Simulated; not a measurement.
# Cs2BN2: a trial structure relaxed, part 3 of 3

Where does this trial cell of Cs2BN2 go when cell and atoms are let free?

DFT PBE, scalar-relativistic, plane waves, PAW. The steps go on from the part before.

### Step 6. Relaxation on the finer mesh

The end of the coarse run is made exact in the group found at a tolerance of 0.06 Å and reduced to its primitive cell.

Input file input.yaml:

```yaml
crystal:
  lattice:
    - [3.6349726557, 0.0, 0.0]
    - [-1.8174863278, 3.1479786619, 0.0]
    - [0.0, 0.0, 10.0763105683]
  atoms:
    - { symbol: Cs, position: [0.0, 0.0, 0.736486713] }
    - { symbol: Cs, position: [0.0, 0.0, 0.263513287] }
    - { symbol: B, position: [0.0, 0.0, 0.0] }
    - { symbol: "N", position: [0.3333333333, 0.6666666667, 0.0] }
    - { symbol: "N", position: [0.6666666667, 0.3333333333, 0.0] }
basis:
  ecutwfc: 420
kpoints:
  mp_grid: { grid: [12, 12, 4] }
hamiltonian:
  xc: pbe
scf:
  occupations: { method: gaussian, width: 0.1 }
output:
  forces: true
  stress: true
  eigenvalues: true
  write_density: true
  write_potential: true
  elf: true
  volumetric_format: npy
relax:
  adjacent_minimum: "off"
  f_tol: 0.01
  max_steps: 80
  cell: { stress_tol: 0.05 }
```

Run with:

```console
> dft run input.yaml --threads 1 --pin off --max-ram 2048MiB --backend cpu --events-out ev --progress --plain --runs-dir out
```

The program printed:

```text
Warning: RAYON_NUM_THREADS=1 ignored (pool sized by the plan → 1); use --threads N
Engine: dft, aarch64-unknown-linux-gnu
Pseudopotentials: kind: paw
Pseudopotential: Cs, paw, valence charge 9, recommended cutoff 420 eV (normal), Cs.paw
Pseudopotential: B, paw, valence charge 3, recommended cutoff 420 eV (normal), B.paw
Pseudopotential: N, paw, valence charge 5, recommended cutoff 420 eV (normal), N.paw
Functional definition: PBE
  parameter kappa = 0.804
  parameter beta = 0.06672455060314922
  exchange = pbe_x(kappa = kappa, mu = beta*pi^2/3)
  correlation = pbe_c(beta = beta)
Crystal: 5 atoms, lattice volume = 115.301 Å³
Basis set: ecut = 420 eV, 2217 PW (Γ), exchange–correlation on 50×50×144 points (8 copies of the dense FFT grid, shifted against one another)
Bands: 21, of which v1, the nominal top of the filled ones, is band 16 counted from 1 (15 counted from 0)
Symmetry: 24 space group operations
Space group: P6/mmm (ITA 191), of the structure as read, at distance tolerance 4.9e-5 Å
k-points: 57 of 576
Non-local potential: Cs, projectors of the file, l = 0: 3, l = 1: 2, l = 2: 2, l = 3: 2
Non-local potential: B, projectors of the file, l = 0: 2, l = 1: 2, l = 2: 1
Non-local potential: N, projectors of the file, l = 0: 2, l = 1: 2, l = 2: 1
PAW form: soft (Blöchl's): semilocal exchange-correlation on the pseudo side does not see the compensation charge
PAW one-centre angular grid: Cs, 194 points (default); XC on 64 Gauss nodes
PAW one-centre angular grid: B, 110 points (default); XC on 64 Gauss nodes
PAW one-centre angular grid: N, 110 points (default); XC on 64 Gauss nodes
Initial density: superposition of atomic densities (neutral atoms: chi_scale 0, normalization atom), corrected by the library's trained network
Initial wavefunctions: pseudopotential atomic-orbital guess
Functional: x = pbe(κ = 0.804, μ = 0.2195149727645171), c = pbe(β = 0.06672455060314922)
SCF iter   1: F=—  HF=-12256.136490 eV  |F-HF|=—  |Δ(HF+E_count)|=         —  Δρ=1.88e-2  dr2=1.66e0  ethr=1.77e-3  ⟨swp⟩=7.5  Hψ=6444  notcnv=0
preconditioner: auto → Kerker (q_TF=auto, 2.192 Å⁻¹)  [metal: Δε(μ)=0.018 eV  Ē_g=9.632 eV  σ=0.100 eV  W_gap=0.10  n_scr=24 (ndim 8)  ℏωp=18.0 eV  f_vac=0.000  D(μ)=3.55/eV (n_scr^D=36)]
SCF iter   2: F=—  HF=-12256.054893 eV  |F-HF|=—  |Δ(HF+E_count)|=   8.16e-2  Δρ=5.25e-3  dr2=2.23e-1  ethr=1.77e-3  ⟨swp⟩=1.4  Hψ=1680  notcnv=0  defer=9
SCF iter   3: F=—  HF=-12256.042126 eV  |F-HF|=—  |Δ(HF+E_count)|=   1.28e-2  Δρ=2.04e-3  dr2=1.87e-2  ethr=7.18e-4  ⟨swp⟩=1.0  Hψ=1160  notcnv=0  defer=28
SCF iter   4: F=—  HF=-12256.040843 eV  |F-HF|=—  |Δ(HF+E_count)|=   1.28e-3  Δρ=8.07e-4  dr2=2.50e-3  ethr=6.05e-5  ⟨swp⟩=2.2  Hψ=1801  notcnv=0  defer=28
SCF iter   5: F=—  HF=-12256.040811 eV  |F-HF|=—  |Δ(HF+E_count)|=   3.22e-5  Δρ=4.53e-4  dr2=2.12e-4  ethr=8.07e-6  ⟨swp⟩=1.0  Hψ=1201  notcnv=0  defer=28
SCF iter   6: F=—  HF=-12256.040788 eV  |F-HF|=—  |Δ(HF+E_count)|=   2.25e-5  Δρ=1.46e-4  dr2=3.37e-5  ethr=6.83e-7  ⟨swp⟩=2.2  Hψ=1775  notcnv=0  defer=28
SCF iter   7: F=—  HF=-12256.040821 eV  |F-HF|=—  |Δ(HF+E_count)|=   3.26e-5  Δρ=3.36e-5  dr2=3.56e-6  ethr=1.09e-7  ⟨swp⟩=2.8  Hψ=2015  notcnv=0  defer=33
SCF iter   8: F=-12256.040820 eV  HF=-12256.040821 eV  |F-HF|=4.30e-9  |Δ(HF+E_count)|=   4.88e-7  Δρ=7.09e-6  dr2=7.79e-8  ethr=3.23e-10  ⟨swp⟩=10.2  Hψ=9032  notcnv=0
SCF 1 converged in 8 iterations: F = -12256.040820 eV  dr2 = 7.79e-8
relax step   1: F+E_penalty+E_count = -12256.04082050 eV  Δ(F+E_penalty+E_count) = +0.000e0 eV  max|allowed force component| = 2.410e-2 eV/Å  Δτ_max = 0.0000 Å  P = +0.014 GPa  Ω = 115.301 Å³  (8 SCF iters, dr2 threshold 1.00e-7 eV, accepted)
Crystal: 5 atoms, lattice volume = 117.052 Å³
Basis set: ecut = 420 eV, 2255 PW (Γ), exchange–correlation on 50×50×144 points (8 copies of the dense FFT grid, shifted against one another)
Initial density: handed on by an earlier stage of this run
Initial wavefunctions: those handed on with the density
SCF iter   1: F=—  HF=-12256.097543 eV  |F-HF|=—  |Δ(HF+E_count)|=         —  Δρ=1.08e-2  dr2=1.01e0  ethr=3.10e-3  ⟨swp⟩=7.0  Hψ=5501  notcnv=0
preconditioner: auto → Kerker (q_TF=auto, 2.186 Å⁻¹)  [metal: Δε(μ)=0.017 eV  Ē_g=9.669 eV  σ=0.100 eV  W_gap=0.10  n_scr=24 (ndim 8)  ℏωp=17.8 eV  f_vac=0.000  D(μ)=4.62/eV (n_scr^D=38)]
SCF iter   2: F=—  HF=-12256.056157 eV  |F-HF|=—  |Δ(HF+E_count)|=   4.14e-2  Δρ=3.46e-3  dr2=2.20e-1  ethr=3.10e-3  ⟨swp⟩=1.0  Hψ=1653  notcnv=0
SCF iter   3: F=—  HF=-12256.042713 eV  |F-HF|=—  |Δ(HF+E_count)|=   1.34e-2  Δρ=9.71e-4  dr2=1.26e-2  ethr=7.10e-4  ⟨swp⟩=1.0  Hψ=1162  notcnv=0  defer=2
SCF iter   4: F=—  HF=-12256.041424 eV  |F-HF|=—  |Δ(HF+E_count)|=   1.29e-3  Δρ=3.60e-4  dr2=3.86e-4  ethr=4.05e-5  ⟨swp⟩=1.0  Hψ=1179  notcnv=0  defer=2
SCF iter   5: F=—  HF=-12256.041401 eV  |F-HF|=—  |Δ(HF+E_count)|=   2.29e-5  Δρ=1.13e-4  dr2=4.13e-5  ethr=1.25e-6  ⟨swp⟩=2.4  Hψ=1954  notcnv=0  defer=5
SCF iter   6: F=—  HF=-12256.041398 eV  |F-HF|=—  |Δ(HF+E_count)|=   3.23e-6  Δρ=3.60e-5  dr2=4.40e-6  ethr=1.33e-7  ⟨swp⟩=3.0  Hψ=2107  notcnv=0  defer=5
SCF iter   7: F=-12256.041398 eV  HF=-12256.041398 eV  |F-HF|=1.36e-7  |Δ(HF+E_count)|=   2.90e-7  Δρ=1.32e-5  dr2=3.36e-7  ethr=1.50e-9  ⟨swp⟩=10.4  Hψ=9306  notcnv=0
SCF 2 converged in 7 iterations: F = -12256.041398 eV  dr2 = 3.36e-7
relax step   2: F+E_penalty+E_count = -12256.04139772 eV  Δ(F+E_penalty+E_count) = -5.772e-4 eV  max|allowed force component| = 4.830e-2 eV/Å  Δτ_max = 0.0538 Å  P = +0.042 GPa  Ω = 117.052 Å³  energy of the carried Pulay correction = -1.663e-3 eV  (7 SCF iters, dr2 threshold 4.65e-7 eV, accepted)
Crystal: 5 atoms, lattice volume = 116.600 Å³
iter 1 solved again at ethr=3.54e-4 eV; its pass at ethr=3.10e-3 eV (dr2=1.10e-1 eV) is discarded
SCF iter   1: F=—  HF=-12256.049733 eV  |F-HF|=—  |Δ(HF+E_count)|=         —  Δρ=3.37e-3  dr2=1.13e-1  ethr=3.54e-4  ⟨swp⟩=1.0  Hψ=6011  notcnv=0
preconditioner: auto → Kerker (q_TF=auto, 2.188 Å⁻¹)  [metal: Δε(μ)=0.026 eV  Ē_g=9.583 eV  σ=0.100 eV  W_gap=0.14  n_scr=24 (ndim 8)  ℏωp=17.9 eV  f_vac=0.000  D(μ)=3.65/eV (n_scr^D=36)]
SCF iter   2: F=—  HF=-12256.044898 eV  |F-HF|=—  |Δ(HF+E_count)|=   4.84e-3  Δρ=1.38e-3  dr2=3.38e-2  ethr=3.54e-4  ⟨swp⟩=1.0  Hψ=1197  notcnv=0
SCF iter   3: F=—  HF=-12256.042692 eV  |F-HF|=—  |Δ(HF+E_count)|=   2.21e-3  Δρ=2.83e-4  dr2=6.50e-4  ethr=1.09e-4  ⟨swp⟩=1.0  Hψ=1198  notcnv=0
SCF iter   4: F=—  HF=-12256.042616 eV  |F-HF|=—  |Δ(HF+E_count)|=   7.56e-5  Δρ=1.04e-4  dr2=4.35e-5  ethr=2.10e-6  ⟨swp⟩=1.2  Hψ=1208  notcnv=0
SCF iter   5: F=—  HF=-12256.042647 eV  |F-HF|=—  |Δ(HF+E_count)|=   3.10e-5  Δρ=3.15e-5  dr2=2.67e-6  ethr=1.40e-7  ⟨swp⟩=2.8  Hψ=1989  notcnv=0
SCF iter   6: F=—  HF=-12256.042647 eV  |F-HF|=—  |Δ(HF+E_count)|=   3.53e-8  Δρ=1.09e-5  dr2=3.21e-7  ethr=8.61e-9  ⟨swp⟩=2.8  Hψ=2041  notcnv=0
SCF iter   7: F=-12256.042647 eV  HF=-12256.042647 eV  |F-HF|=3.68e-8  |Δ(HF+E_count)|=   2.83e-8  Δρ=4.83e-6  dr2=6.19e-8  ethr=4.70e-10  ⟨swp⟩=9.4  Hψ=8338  notcnv=0
SCF 3 converged in 7 iterations: F = -12256.042647 eV  dr2 = 6.19e-8
relax step   3: F+E_penalty+E_count = -12256.04264731 eV  Δ(F+E_penalty+E_count) = -1.250e-3 eV  max|allowed force component| = 1.132e-2 eV/Å  Δτ_max = 0.0185 Å  P = +0.019 GPa  Ω = 116.600 Å³  energy of the carried Pulay correction = -1.237e-3 eV  (7 SCF iters, dr2 threshold 1.46e-7 eV, accepted)
[... 10 lines left out ...]
relax step   4: F+E_penalty+E_count = -12256.04264869 eV  Δ(F+E_penalty+E_count) = -1.379e-6 eV  max|allowed force component| = 8.759e-4 eV/Å  Δτ_max = 0.0025 Å  P = +0.002 GPa  Ω = 116.645 Å³  energy of the carried Pulay correction = -1.279e-3 eV  (6 SCF iters, dr2 threshold 1.63e-8 eV, accepted)
[... 11 lines left out ...]
relax step   5: F+E_penalty+E_count = -12256.04447517 eV  Δ(F+E_penalty+E_count) = -1.826e-3 eV  max|allowed force component| = 1.151e-3 eV/Å  Δτ_max = 0.0000 Å  P = +0.025 GPa  Ω = 116.645 Å³  stress off target by 6.87e-2 GPa  SCF on the basis re-selected at this cell (its energy is not comparable with the rows above)  (6 SCF iters)
[... 12 lines left out ...]
relax step   6: F+E_penalty+E_count = -12256.04428418 eV  Δ(F+E_penalty+E_count) = +1.910e-4 eV  max|allowed force component| = 3.691e-4 eV/Å  Δτ_max = 0.0038 Å  P = +0.007 GPa  Ω = 116.869 Å³  energy of the carried Pulay correction = -2.475e-4 eV  (7 SCF iters, dr2 threshold 1.18e-8 eV, accepted)
iter 1 solved again at ethr=3.56e-6 eV; its pass at ethr=3.10e-3 eV (dr2=1.10e-3 eV) is discarded
SCF iter   1: F=—  HF=-12256.044497 eV  |F-HF|=—  |Δ(HF+E_count)|=         —  Δρ=1.10e-5  dr2=6.05e-8  ethr=3.56e-6  ⟨swp⟩=2.7  Hψ=9151  notcnv=0
eigensolver tolerance schedule: the retry pair's looser diagonalisation over-reported the residual by 18244.05 of it (diagonalisation noise at an unbounded share of the residual, at the tolerance the schedule requests for it); recorded, not acted on — ethr = c·dr2/N_el stays at c = 1.0e-1
preconditioner: auto → Kerker (q_TF=auto, 2.187 Å⁻¹)  [metal: Δε(μ)=0.019 eV  Ē_g=9.598 eV  σ=0.100 eV  W_gap=0.10  n_scr=24 (ndim 8)  ℏωp=17.8 eV  f_vac=0.000  D(μ)=4.21/eV (n_scr^D=38)]
SCF iter   2: F=—  HF=-12256.044532 eV  |F-HF|=—  |Δ(HF+E_count)|=   3.43e-5  Δρ=4.48e-6  dr2=3.11e-9  ethr=1.95e-10  ⟨swp⟩=3.0  Hψ=2849  notcnv=0
SCF iter   3: F=—  HF=-12256.044532 eV  |F-HF|=—  |Δ(HF+E_count)|=   9.44e-8  Δρ=2.17e-6  dr2=1.10e-9  ethr=1.00e-11  ⟨swp⟩=2.4  Hψ=1935  notcnv=0
SCF iter   4: F=—  HF=-12256.044532 eV  |F-HF|=—  |Δ(HF+E_count)|=   2.58e-8  Δρ=1.72e-7  dr2=1.77e-10  ethr=3.55e-12  ⟨swp⟩=2.0  Hψ=1977  notcnv=0
iter 5 did not close the SCF: its close was put off for the readings that it lacked (scf_convergence_deferred on its scf_iter line)
SCF iter   5: F=-12256.044532 eV  HF=-12256.044532 eV  |F-HF|=1.82e-11  |Δ(HF+E_count)|=  1.82e-12  Δρ=7.53e-8  dr2=2.73e-11  ethr=1.00e-12  ⟨swp⟩=1.1  Hψ=1200  notcnv=0
SCF iter   6: F=-12256.044532 eV  HF=-12256.044532 eV  |F-HF|=3.64e-12  |Δ(HF+E_count)|=  1.82e-12  Δρ=3.67e-8  dr2=9.58e-13  ethr=1.00e-12  ⟨swp⟩=4.2  Hψ=5356  notcnv=0
SCF 7 converged in 6 iterations: F = -12256.044532 eV  dr2 = 9.58e-13
relax step   7: F+E_penalty+E_count = -12256.04453189 eV  Δ(F+E_penalty+E_count) = -2.477e-4 eV  max|allowed force component| = 3.497e-4 eV/Å  Δτ_max = 0.0000 Å  P = +0.010 GPa  Ω = 116.869 Å³  stress off target by 1.20e-2 GPa  SCF on the basis re-selected at this cell (its energy is not comparable with the rows above)  (6 SCF iters)
basis re-selected at this cell: Δ(F+E_penalty+E_count) = -2.477e-4 eV, ΔP = +0.003 GPa vs the last step (what re-selecting the basis moved, of the pressure what is left beyond the Pulay correction that the steps carried, after the strain that the cell walked since its last selection, with what the two solves' SCF thresholds leave and, on support functions, any second-order correction that the steps lacked; it is no measure of the basis error at this ecutwfc). This SCF's stress stands 1.20e-2 GPa from its target on what of the cell is left free (relax.cell.stress_tol is 5.00e-2 GPa) and its largest allowed force component is 3.50e-4 eV/Å (relax.f_tol is 1.00e-2 eV/Å): within both
SCF converged after 6 iterations
Free energy (F): -12256.044532 eV
Harris-Foulkes:  -12256.044532 eV  (|F-HF|=3.64e-12)
Internal energy: -12256.023494 eV  (E = F + TS)
E sigma→0 (E₀):  -12256.034013 eV
Entropy (-TS):   -0.021037 eV (-4.207 meV/atom)
Fermi energy:    8.023500 eV
--- Per-component energies (eV) ---
  E_band       = -67.705514
  E_kinetic    = 570.890368
  E_local      = -1818.900591  (includes V_loc(G=0)·N_el)
  E_nonlocal   = 168.296755
  E_hartree    = 764.130609
  E_xc         = -496.620491
  E_vxc        = -438.418075  (∫ρ·V_xc dr)
  E_paw        = -10462.630444  (= ΣΔE_a)
  E_vpaw       = -77.835314  (= ΣTr[D̂ρ^β])
  E_aug_tail   = 0.000147  (compensation charges beyond the density's cutoff)
  E_ewald      = -981.189847
  E_smearing   = -0.021037  (= −TS)
  E_closure    = 0.000000  (closes the sum)
  Σ components = -12256.044532   (vs F -12256.044532, Δ=0.00e0)
--- Forces (eV/Å), atoms counted from 1 ---
  atom   1  Cs    -0.00000000    -0.00000000     0.00034972
  atom   2  Cs     0.00000000     0.00000000    -0.00034972
  atom   3  B      0.00000000     0.00000000     0.00000000
  atom   4  N     -0.00000000    -0.00000000    -0.00000000
  atom   5  N      0.00000000     0.00000000     0.00000000
  max |Σ_I F_I| component: 5.55e-17 eV/Å
--- Stress (GPa, compression-positive) ---
        0.009536      -0.000000      -0.000000
       -0.000000       0.009536       0.000000
       -0.000000       0.000000       0.012020
  P = ⅓ Tr σ = 0.0104 GPa (0.104 kbar)
--- Band table (eV; the first three rows and the last of 57) ---
  k-point 0: bands = ["-16.1988", "-16.1837", "-8.9387", "-3.1985", "-2.8378", "-1.9187", "-1.5006", "-1.5006", "-1.4833", "-1.4833", "3.7052", "3.9233", "3.9233", "5.4027", "5.4027", "5.9862", "7.3764", "8.2412", "8.4777", "9.4376", "10.3500"]
  k-point 1: bands = ["-16.1969", "-16.1856", "-8.9381", "-3.2612", "-2.7651", "-1.9187", "-1.4988", "-1.4988", "-1.4851", "-1.4851", "3.6304", "3.9233", "3.9233", "5.4030", "5.4030", "6.1247", "7.4327", "8.2277", "8.4770", "8.8904", "11.0564"]
  k-point 2: bands = ["-16.1938", "-16.1887", "-8.9376", "-3.3093", "-2.7068", "-1.9187", "-1.4964", "-1.4964", "-1.4876", "-1.4876", "3.5606", "3.9233", "3.9233", "5.4032", "5.4032", "6.2642", "7.5255", "8.2249", "8.4770", "8.4812", "11.5964"]
  k-point 56: bands = ["-15.6201", "-15.6195", "-6.1974", "-6.1974", "-3.5513", "-3.5513", "-3.4292", "-3.4292", "-3.0216", "-2.5141", "0.0671", "5.7082", "5.7082", "6.1193", "6.1193", "8.0571", "9.0095", "9.7652", "9.7652", "10.9274", "10.9274"]
--- Relaxed structure (5 steps of the walk, 5 accepted, 2 SCFs on fresh bases) ---
  F+E_penalty+E_count = -12256.04453189 eV   max|allowed force component| = 3.497e-4 eV/Å   (the final SCF, on the basis selected at the relaxed cell)
  cell:  # Å, volume = 116.8692 Å³
    - [3.6304511301143787, -2.8831497205432764e-11, -1.0547873248732082e-33]
    - [-1.8152255650322202, 3.144062905891392, 5.273936624293496e-34]
    - [-2.9239187404227254e-33, 0.0, 10.238782605235828]
  atoms:
    - { symbol: Cs, position: [1.3428444953680567e-34, 1.1624179473155358e-34, 0.7401093312653627] }
    - { symbol: Cs, position: [-2.7922300741843476e-35, 3.466860544562951e-35, 0.2598906687346375] }
    - { symbol: B, position: [-3.564903791873104e-35, 3.466860544555865e-35, -2.7545375291376743e-19] }
    - { symbol: N, position: [0.3333333333333333, 0.6666666666666666, -2.754537529137674e-19] }
    - { symbol: N, position: [0.6666666666666667, 0.3333333333333333, -2.754537529137674e-19] }
```

Run time: 54 s. Hardware: 1 thread of Arm Neoverse V2, shared host; peak memory 0.45 GiB.

Relaxation path:

| step | energy from step 1 (eV/cell) | largest force component (eV/Å) | pressure (GPa) | volume (Å³) |
| --- | --- | --- | --- | --- |
| 1 | 0.0000 | 0.0241 | 0.01 | 115.30 |
| 2 | -0.0006 | 0.0483 | 0.04 | 117.05 |
| 3 | -0.0018 | 0.0113 | 0.02 | 116.60 |
| 4 | -0.0018 | 0.0009 | 0.00 | 116.64 |
| 5 | -0.0037 | 0.0012 | 0.02 | 116.64 |
| 6 | -0.0035 | 0.0004 | 0.01 | 116.87 |
| 7 | -0.0037 | 0.0003 | 0.01 | 116.87 |

Step 1 is the start. Steps 5, 7 each repeat the geometry before them on a plane-wave basis chosen anew, so the energy can jump there without any move.

|  | before | after | change |
| --- | --- | --- | --- |
| a (Å) | 3.635 | 3.630 | -0.1 % |
| b (Å) | 3.635 | 3.630 | -0.1 % |
| c (Å) | 10.076 | 10.239 | +1.6 % |
| volume (Å³/atom) | 23.06 | 23.37 | +1.4 % |
| shortest distance (Å) | 2.099 | 2.096 | -0.1 % |
| space group (0.01 Å) | P6/mmm | P6/mmm | same |

Forces and stress were held to the start's 24 operations: a distortion of lower symmetry was not tested.

Density in a lattice plane of the grid's cell (edges 3.63 and 10.24 Å, at 0.000 of the third edge), which holds Cs and B.

Values in e/Å³, 12 rows by 6 columns:
```
0.34 0.22 0.13 0.14 0.13 0.22
0.83 0.50 0.11 0.05 0.11 0.50
0.00 1.08 0.39 0.08 0.39 1.08
1.08 0.80 0.18 0.05 0.18 0.80
0.10 0.07 0.03 0.02 0.03 0.07
0.02 0.02 0.02 0.02 0.02 0.02
0.10 0.07 0.03 0.02 0.03 0.07
1.08 0.80 0.18 0.05 0.18 0.80
0.00 1.08 0.39 0.08 0.39 1.08
0.83 0.50 0.11 0.05 0.11 0.50
0.34 0.22 0.13 0.14 0.13 0.22
0.25 0.54 0.33 0.40 0.33 0.54
```
Columns run along the first of these edges and rows up along the second, over one cell in 6 and 12 even steps from the bottom left corner. Atoms in the plane (fractional): Cs at (0.00, 0.74), Cs at (1.00, 0.26), B at (1.00, 1.00).

ELF in the same plane.

Values, 12 rows by 6 columns:
```
0.60 0.41 0.13 0.11 0.13 0.41
0.84 0.73 0.19 0.03 0.19 0.73
0.02 0.70 0.78 0.05 0.78 0.70
0.84 0.88 0.55 0.04 0.55 0.88
0.31 0.20 0.09 0.11 0.09 0.20
0.15 0.21 0.40 0.55 0.40 0.21
0.31 0.20 0.09 0.11 0.09 0.20
0.84 0.88 0.55 0.04 0.55 0.88
0.02 0.70 0.78 0.05 0.78 0.70
0.84 0.73 0.19 0.03 0.19 0.73
0.60 0.41 0.13 0.11 0.13 0.41
0.02 0.63 0.25 0.19 0.25 0.63
```
Columns run along the first of these edges and rows up along the second, over one cell in 6 and 12 even steps from the bottom left corner. Atoms in the plane (fractional): Cs at (0.00, 0.74), Cs at (1.00, 0.26), B at (1.00, 1.00).

Both are smooth fields of the valence electrons: close to the nuclei they are not physical.

Outside the cores ELF peaks at 0.91 beside N, off the lines to its neighbours, 0.6 Å from N; 0.69 in the shell around B, 0.7 Å from B; 0.62 between the atoms, 3.2 Å from Cs.

### Step 7. Summary of results

The summary covers parts 1 to 3. Changes of volume or cell count from the first structure of part 1.

| quantity | value |
| --- | --- |
| symmetry at the end (tolerance 0.05 Å) | space group P6/mmm (No. 191) |
| conventional cell | a = 3.630 Å, b = 3.630 Å, c = 10.239 Å, α = 90.00°, β = 90.00°, γ = 120.00° |
| volume | 23.37 Å³/atom |
| energy over the elements (uncorrected; H, N, O, F and Cl as molecules) | +1.89 eV/atom |
| gap on the mesh | none (metal) |

In words: The space group P6/mmm (No. 191) is kept, and the volume per atom shrinks by 23.5 % from the first guess. The formation energy is positive, so the separate elements lie lower. No finished test with a distortion of lower symmetry is shown, so the end may be a saddle point. Some metallic runs here have no spin polarisation while others do, so their energies compare only roughly. Other magnetic orders were not searched.
